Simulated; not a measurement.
# CHP (methylidynephosphane) at CCSDTQ/STO-3G

What is the electronic atomisation energy of CHP (methylidynephosphane) at CCSDTQ/STO-3G? 

The results are computed with an electronic-structure code.

62 further runs of the same task are left out: 16 that didn't finish, 46 set aside as unsound or not needed.

## (1) Starting point

The species is CHP (3 atoms), meant as a singlet with charge 0. SMILES: `C#P`. Geometry: relaxed at GFN2-xTB.

Bond lengths: C1–P2 1.547 Å, C1–H3 1.056 Å. Angles: P2–C1–H3 179.7°.

## (2) The energy at CCSDTQ/STO-3G

Input file run.yaml:

```yaml
crystal:
  periodic: [false, false, false]
  atoms:
    - {symbol: C, position_ang: [-0.137100, 0.059840, -0.066440]}
    - {symbol: P, position_ang: [1.149220, -0.512680, 0.574210]}
    - {symbol: H, position_ang: [-1.012120, 0.452840, -0.507770]}
basis:
  gaussian:
    orbitals: STO-3G
correlation:
  method: ccsdtq
  frozen_orbitals: {C: 1, H: 0, P: 5}
accuracy: high
scf:
  omitted_lower_state_checks: [cluster_reference, increment]
```

Started as:

```sh
$ dft run run.yaml --threads 1 --pin off --max-ram 2610MiB --events-out events.jsonl --progress --plain --runs-dir runs
```

Log:

```text
Warning: RAYON_NUM_THREADS=1 ignored (pool sized by the plan → 1); use --threads N
Functional definition: HF
  name "HF"
  exchange = exact_x
  correlation = 0
these checks for a lower state are left out or cut short: cluster_reference, increment
243 factors; integrals over basis functions are off by at most 4.1e-9 eV
mean field evaluation 1: about -10198.3800 eV, gradient 7.1e0 eV
mean field evaluation 2: about -10198.3765 eV, gradient 7.0e0 eV
mean field evaluation 4: about -10198.5715 eV, gradient 2.4e0 eV
mean field evaluation 8: about -10198.5899 eV, gradient 5.4e-5 eV
mean field -10198.58993153 eV, -374.7912671311 hartree, gradient 5.6e-8 eV, S^2 0.000000; 0 other end points of the search recorded, 0 dependent functions left out; unrestricted orbitals would lower it
6 core orbitals not correlated: weight in the atoms' cores, before any rotation towards them, 1.000 or more for the frozen orbitals, at most 0.000 for the correlated occupied ones
reference -10198.58993153 eV, -374.7912671311 hartree; 5, 5 occupied and 4, 4 virtual orbitals, 243 factors
second order -4.54350785 eV of doubles, -0.00000000 eV of singles
cycle   1  -4.16291425 eV  change    3.8e-1 eV  update   8.4e-2
cycle   2  -4.42351240 eV  change   -2.6e-1 eV  update   4.3e-2
cycle   3  -4.64383527 eV  change   -2.2e-1 eV  update   2.6e-2
cycle   4  -4.67172676 eV  change   -2.8e-2 eV  update   8.5e-3
cycle   5  -4.68263190 eV  change   -1.1e-2 eV  update   3.1e-3
cycle   6  -4.68034143 eV  change    2.3e-3 eV  update   8.6e-4
cycle   7  -4.67901243 eV  change    1.3e-3 eV  update   3.4e-4
cycle   8  -4.67873220 eV  change    2.8e-4 eV  update   1.3e-4
cycle   9  -4.67869467 eV  change    3.8e-5 eV  update   4.7e-5
cycle  10  -4.67864416 eV  change    5.1e-5 eV  update   1.4e-5
cycle  11  -4.67861218 eV  change    3.2e-5 eV  update   4.5e-6
cycle  12  -4.67862154 eV  change   -9.4e-6 eV  update   1.3e-6
cycle  13  -4.67862248 eV  change   -9.4e-7 eV  update   3.7e-7
cycle  14  -4.67862250 eV  change   -1.4e-8 eV  update   1.6e-7
cycle  15  -4.67862276 eV  change   -2.6e-7 eV  update   5.0e-8
cycle  16  -4.67862283 eV  change   -7.0e-8 eV  update   3.8e-8
cycle  17  -4.67862220 eV  change    6.3e-7 eV  update   8.1e-8
cycle  18  -4.67862207 eV  change    1.2e-7 eV  update   3.1e-8
cycle  19  -4.67862194 eV  change    1.4e-7 eV  update   1.3e-8
cycle  20  -4.67862195 eV  change   -1.5e-8 eV  update   4.5e-9
cycle  21  -4.67862196 eV  change   -1.2e-8 eV  update   2.5e-9
cycle  22  -4.67862197 eV  change   -3.3e-9 eV  update   1.4e-9
cycle  23  -4.67862197 eV  change   -1.0e-9 eV  update  6.9e-10
cycle  24  -4.67862197 eV  change   2.4e-11 eV  update  3.7e-10
Total energy: -10203.26855350 eV, -374.9632033172 hartree
Checks for a lower state left out: cluster_reference, increment
```

Wall time 2.4 s (1 thread of Arm Neoverse V1, shared host); peak memory 0.14 GiB.

## (3) The C atom

Input file molecule.yaml:

```yaml
crystal:
  periodic: [false, false, false]
  atoms:
    - {symbol: C, position_ang: [0.000000, 0.000000, 0.000000]}
basis:
  gaussian: {orbitals: STO-3G}
magnetization: {spin_polarized: true, initial_magnetization: 2}
correlation: {method: ccsdtq, frozen_orbitals: {C: 1}}
accuracy: high
scf: {omitted_lower_state_checks: [cluster_reference, increment]}
```

Run the same way, it converges to -37.21862 Eh (log not shown).

## (4) The H atom: a single-point energy at UHF/STO-3G

Input file run.yaml:

```yaml
crystal:
  periodic: [false, false, false]
  atoms:
    - {symbol: H, position_ang: [0.000000, 0.000000, 0.000000]}
basis:
  gaussian: {orbitals: STO-3G}
magnetization: {spin_polarized: true, initial_magnetization: 1}
hamiltonian: {xc: hf}
accuracy: high
```

Run the same way, it converges to -0.46658 Eh (log not shown).

## (5) The P atom

Input file input.yaml:

```yaml
basis:
  gaussian: {orbitals: STO-3G}
crystal:
  periodic: [false, false, false]
  atoms:
    - {symbol: P, position_ang: [0.000000, 0.000000, 0.000000]}
magnetization: {spin_polarized: true, initial_magnetization: 3}
correlation: {method: ccsdtq, frozen_orbitals: {P: 5}}
accuracy: high
scf: {omitted_lower_state_checks: [cluster_reference, increment]}
```

Run the same way, it converges to -336.86877 Eh (log not shown).

## (6) Outcome

Level: CCSDTQ/STO-3G, 6 core orbitals frozen.

| quantity | value |
| --- | --- |
| molecule: total energy | -374.96320 Eh |
| molecule: correlation energy (6 core orbitals frozen) | -171.9 mEh |
| molecule: T1 diagnostic | 0.004 |
| C atom: total energy | -37.21862 Eh |
| C atom: correlation energy (1 core orbital frozen) | -20.2 mEh |
| C atom: ⟨S²⟩ of the reference determinant | 2.000 |
| C atom: T1 diagnostic | 0.000 |
| H atom: total energy | -0.46658 Eh |
| H atom: ⟨S²⟩ | 0.750 |
| P atom: total energy | -336.86877 Eh |
| P atom: correlation energy (5 core orbitals frozen) | 0.0 mEh |
| P atom: ⟨S²⟩ of the reference determinant | 3.750 |
| P atom: T1 diagnostic | 0.000 |
| electronic atomisation energy | 11.136 eV |

**Reading.** Taking the molecule apart into free atoms costs 11.14 eV (1074 kJ/mol), before zero-point energy and without spin-orbit coupling. In a minimal basis such a difference can be off by several eV, whatever the method. The restricted solution (molecule) is unstable to spin breaking: an unrestricted one lies lower.
